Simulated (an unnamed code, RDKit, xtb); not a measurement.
# CH9FSeSi3: which of the isomers drawn lies lowest?, part 2 of 2

A sample of isomers of CH9FSeSi3 is drawn. Aim: find which of them has the lowest free energy at 298.15 K, then its properties. The sample is small against all isomers, and the most stable one of this formula need not be in it.

xtb, the unnamed code and PySCF; isolated molecules.

## 9. Energies at the top level

Single points at CCSD(T)/def2-SVP + MP2/def2-TZVPP - MP2/def2-SVP on the refined geometries decide the order.

c634d, CCSD(T)/def2-SVP:

File input.yaml:

```yaml
basis:
  gaussian:
    orbitals: def2-SVP
crystal:
  periodic: [false, false, false]
  atoms:
    - {symbol: C, position_ang: [-0.399830, -1.041495, -1.195162]}
    - {symbol: F, position_ang: [0.736819, 1.035805, 0.387543]}
    - {symbol: Se, position_ang: [-2.147936, 0.176190, 1.430968]}
    - {symbol: Si, position_ang: [-0.677776, 0.537311, -0.259782]}
    - {symbol: Si, position_ang: [1.205096, -1.072826, -2.193499]}
    - {symbol: Si, position_ang: [-1.720253, 2.183269, 2.455807]}
    - {symbol: H, position_ang: [-1.126672, 1.650154, -1.138534]}
    - {symbol: H, position_ang: [-0.395256, -1.891313, -0.492123]}
    - {symbol: H, position_ang: [-1.252492, -1.187227, -1.880980]}
    - {symbol: H, position_ang: [2.381122, -1.158937, -1.280854]}
    - {symbol: H, position_ang: [1.210716, -2.254015, -3.108993]}
    - {symbol: H, position_ang: [1.315234, 0.170316, -3.016260]}
    - {symbol: H, position_ang: [-0.511582, 2.098287, 3.322209]}
    - {symbol: H, position_ang: [-1.523832, 3.238769, 1.418970]}
    - {symbol: H, position_ang: [-2.917075, 2.495119, 3.287625]}
correlation:
  method: ccsd_t
  frozen_orbitals: {C: 1, Se: 9, F: 1, H: 0, Si: 5}
```

Launch:

```console
$ dft run input.yaml --threads 4 --pin off --max-ram 7830MiB --events-out events.jsonl --progress --plain --runs-dir runs
```

Log, shortened:

```text
Warning: RAYON_NUM_THREADS=4 ignored (pool sized by the plan → 4); use --threads N
Functional definition: HF
  name "HF"
[...]
1540 factors; integrals over basis functions are off by at most 1.2e-3 eV
[...]
mean field -92753.61773494 eV, -3408.6325810988 hartree, gradient 6.0e-7 eV, S^2 0.000000; 0 other end points of the search recorded, 0 dependent functions left out
26 core orbitals not correlated: weight in the atoms' cores, before any rotation towards them, 1.000 or more for the frozen orbitals, at most 0.000 for the correlated occupied ones
reference -92753.61773494 eV, -3408.6325810988 hartree; 24, 24 occupied and 109, 109 virtual orbitals, 1540 factors
second order -23.47346462 eV of doubles, -0.00000000 eV of singles
cycle   1  -24.54383838 eV  change    -1.1e0 eV  update   1.1e-1
[...]
cycle   8  -25.36726418 eV  change    8.5e-6 eV  update   4.3e-5
perturbative correction -0.64553396 eV, -0.0237229356 hartree
Total energy: -92779.63053308 eV, -3409.5885337984 hartree
```

Wall time 40 s (4 threads of Arm Neoverse V2, shared host); peak memory 1.4 GiB.

## 10. c634d at MP2/def2-TZVPP

input.yaml, as its differences from that of step 9:

```diff
@@ -1,4 +1 @@
-basis:
-  gaussian:
-    orbitals: def2-SVP
 crystal:
@@ -21,4 +18,7 @@
     - {symbol: H, position_ang: [-2.917075, 2.495119, 3.287625]}
+basis:
+  gaussian:
+    orbitals: def2-TZVPP
 correlation:
-  method: ccsd_t
+  method: mp2
   frozen_orbitals: {C: 1, Se: 9, F: 1, H: 0, Si: 5}
```

Launch:

```console
$ dft run input.yaml --threads 4 --pin off --max-ram 7830MiB --events-out events.jsonl --progress --plain --runs-dir runs
```

Log:

```text
Warning: RAYON_NUM_THREADS=4 ignored (pool sized by the plan → 4); use --threads N
[... 2 set-up lines as earlier in the session ...]
  exchange = exact_x
  correlation = 0
2128 factors; integrals over basis functions are off by at most 8.6e-4 eV
mean field evaluation 1: about -92770.6348 eV, gradient 3.7e1 eV
mean field evaluation 2: about -92771.0100 eV, gradient 3.8e1 eV
mean field evaluation 4: about -92774.9113 eV, gradient 4.4e0 eV
mean field evaluation 8: about -92774.9961 eV, gradient 3.0e-1 eV
mean field evaluation 16: about -92774.9966 eV, gradient 2.2e-6 eV
mean field -92774.99655595 eV, -3409.4182382800 hartree, gradient 2.2e-6 eV, S^2 0.000000; 0 other end points of the search recorded, 0 dependent functions left out
26 core orbitals not correlated: weight in the atoms' cores, before any rotation towards them, 1.000 or more for the frozen orbitals, at most 0.000 for the correlated occupied ones
reference -92774.99655595 eV, -3409.4182382800 hartree; 24, 24 occupied and 312, 312 virtual orbitals, 2128 factors
second order -29.20969227 eV of doubles, -0.00000000 eV of singles
Total energy: -92804.20624823 eV, -3410.4916746720 hartree
```

Wall time 12 s (4 threads of Arm Neoverse V2, shared host); peak memory 1.4 GiB.

## 11. c232b at CCSD(T)/def2-SVP

File input.yaml:

```yaml
crystal:
  periodic: [false, false, false]
  atoms:
    - {symbol: C, position_ang: [1.030987, 0.185062, -0.640102]}
    - {symbol: F, position_ang: [-1.997028, -3.806824, -0.222424]}
    - {symbol: Se, position_ang: [0.863640, -3.821663, -1.672972]}
    - {symbol: Si, position_ang: [-0.602495, -0.287015, -1.443456]}
    - {symbol: Si, position_ang: [-0.286580, -2.168810, -2.810568]}
    - {symbol: Si, position_ang: [-0.422153, -3.790866, 0.185313]}
    - {symbol: H, position_ang: [0.898998, 1.025367, 0.058253]}
    - {symbol: H, position_ang: [1.765405, 0.481058, -1.404286]}
    - {symbol: H, position_ang: [1.444639, -0.670332, -0.084989]}
    - {symbol: H, position_ang: [-1.137733, 0.825490, -2.290435]}
    - {symbol: H, position_ang: [-1.636010, -0.625518, -0.416565]}
    - {symbol: H, position_ang: [0.618439, -1.854309, -3.958415]}
    - {symbol: H, position_ang: [-1.564021, -2.722467, -3.349641]}
    - {symbol: H, position_ang: [-0.100797, -5.017830, 0.960440]}
    - {symbol: H, position_ang: [-0.217112, -2.562538, 0.998602]}
basis:
  gaussian: {orbitals: def2-SVP}
magnetization: {spin_polarized: false}
correlation: {method: ccsd_t, frozen_orbitals: {C: 1, Se: 9, F: 1, H: 0, Si: 5}}
```

Launch:

```console
$ dft run input.yaml --threads 4 --pin off --max-ram 7830MiB --events-out events.jsonl --progress --plain --runs-dir runs
```

Log, shortened:

```text
Warning: RAYON_NUM_THREADS=4 ignored (pool sized by the plan → 4); use --threads N
[... 2 set-up lines as earlier in the session ...]
[...]
1547 factors; integrals over basis functions are off by at most 1.2e-3 eV
[...]
mean field -92753.39257623 eV, -3408.6243066689 hartree, gradient 7.2e-7 eV, S^2 0.000000; 0 other end points of the search recorded, 0 dependent functions left out
26 core orbitals not correlated: weight in the atoms' cores, before any rotation towards them, 1.000 or more for the frozen orbitals, at most 0.000 for the correlated occupied ones
reference -92753.39257623 eV, -3408.6243066689 hartree; 24, 24 occupied and 109, 109 virtual orbitals, 1547 factors
second order -23.52486084 eV of doubles, -0.00000000 eV of singles
cycle   1  -24.63237490 eV  change    -1.1e0 eV  update   1.2e-1
[...]
cycle   8  -25.45159596 eV  change   -5.5e-6 eV  update   5.5e-5
perturbative correction -0.65711494 eV, -0.0241485287 hartree
Total energy: -92779.50128713 eV, -3409.5837840973 hartree
```

Run time: 41 s. Hardware: 4 threads of Arm Neoverse V2, shared host; peak memory 1.4 GiB.

## 12. Free energies and the winner

Energies in kcal/mol from c634d; G adds the thermal terms to the CCSD(T)/def2-SVP + MP2/def2-TZVPP - MP2/def2-SVP energy. The columns left of the relaxed level are at the tight-binding geometries.

```csv
label,SMILES,spin,GFN2-xTB,HF/STO-3G,r2SCAN-D4/def2-SVP,PBE0-D3(BJ)/def2-SVP,HF/def2-SVP,MP2/def2-SVP,CCSD(T)/def2-SVP + MP2/def2-TZVPP - MP2/def2-SVP,G,share at equilibrium,T1
c634d,F[Si@@H](C[SiH3])[Se][SiH3],singlet,0.0,0.0,0.0,0.0,0.0,0.0,0.0,0.0,76.4 %,0.010
c617a,F[SiH2]C[SiH2][Se][SiH3],singlet,-3.7,3.1,2.1,0.7,1.9,1.1,0.2,0.7,23.6 %,0.010
c232b,C[SiH2][SiH2][Se][SiH2]F,singlet,3.8,1.5,3.2,0.3,5.2,4.0,3.2,4.5,< 0.1 %,0.010
c651a,C[Si@@H](F)[SiH2][Se][SiH3],singlet,2.1,1.7,4.9,1.6,5.6,5.8,4.4,5.1,< 0.1 %,0.010
```

Lowest found: c634d, `F[Si@@H](C[SiH3])[Se][SiH3]`, a singlet. Bond lengths: C1–Si4 1.856 Å, F2–Si4 1.634 Å, Se3–Si4 2.269 Å, C1–Si5 1.890 Å, Se3–Si6 2.294 Å, Si4–H7 1.487 Å, C1–H8 1.103 Å, C1–H9 1.104 Å, Si5–H10 1.491 Å, Si5–H11 1.494 Å, Si5–H12 1.495 Å, Si6–H13 1.490 Å, Si6–H14 1.493 Å, Si6–H15 1.490 Å. Some angles: C1–Si4–F2 109.2°, C1–Si4–Se3 109.7°, F2–Si4–Se3 108.3°, Si4–C1–Si5 114.0°, Si4–Se3–Si6 94.2°, C1–Si4–H7 112.6°, F2–Si4–H7 105.5°, Se3–Si4–H7 111.3°, Si4–C1–H8 109.6°, Si4–C1–H9 108.0°.

```xyz
15

C    -0.3998   -1.0415   -1.1952
F     0.7368    1.0358    0.3875
Se   -2.1479    0.1762    1.4310
Si   -0.6778    0.5373   -0.2598
Si    1.2051   -1.0728   -2.1935
Si   -1.7203    2.1833    2.4558
H    -1.1267    1.6502   -1.1385
H    -0.3953   -1.8913   -0.4921
H    -1.2525   -1.1872   -1.8810
H     2.3811   -1.1589   -1.2809
H     1.2107   -2.2540   -3.1090
H     1.3152    0.1703   -3.0163
H    -0.5116    2.0983    3.3222
H    -1.5238    3.2388    1.4190
H    -2.9171    2.4951    3.2876
```

## 13. Outcome

This closing draws on all 2 parts.

| quantity | value |
| --- | --- |
| lowest structure found | F[Si@@H](C[SiH3])[Se][SiH3], singlet |
| next finalist | F[SiH2]C[SiH2][Se][SiH3], singlet, 0.7 kcal/mol higher in G |
| share at equilibrium, among the finalists | 76.4 % |
| funnel | 31 starts, 30 minima at GFN2-xTB, 12 screening runs, 4 relaxed, 4 ranked |

The lowest structure found is `F[Si@@H](C[SiH3])[Se][SiH3]`. Its margin of 0.7 kcal/mol is inside the likely error of CCSD(T)/def2-SVP + MP2/def2-TZVPP - MP2/def2-SVP with harmonic terms (about 1.5 kcal/mol), so the order of the first two is not settled. HF/STO-3G, r2SCAN-D4/def2-SVP, PBE0-D3(BJ)/def2-SVP, HF/def2-SVP and MP2/def2-SVP already put its bonding pattern lowest among the structures in one piece; GFN2-xTB favours the singlet F[SiH2]C[SiH2][Se][SiH3]. 8 minima inside the window were never screened. The search is not exhaustive (a finite list of starts, one conformer a finalist), so a lower isomer can't be ruled out. Only 8 drawn patterns were tried, so whole families of isomers are missing, and the result ranks this sample alone.
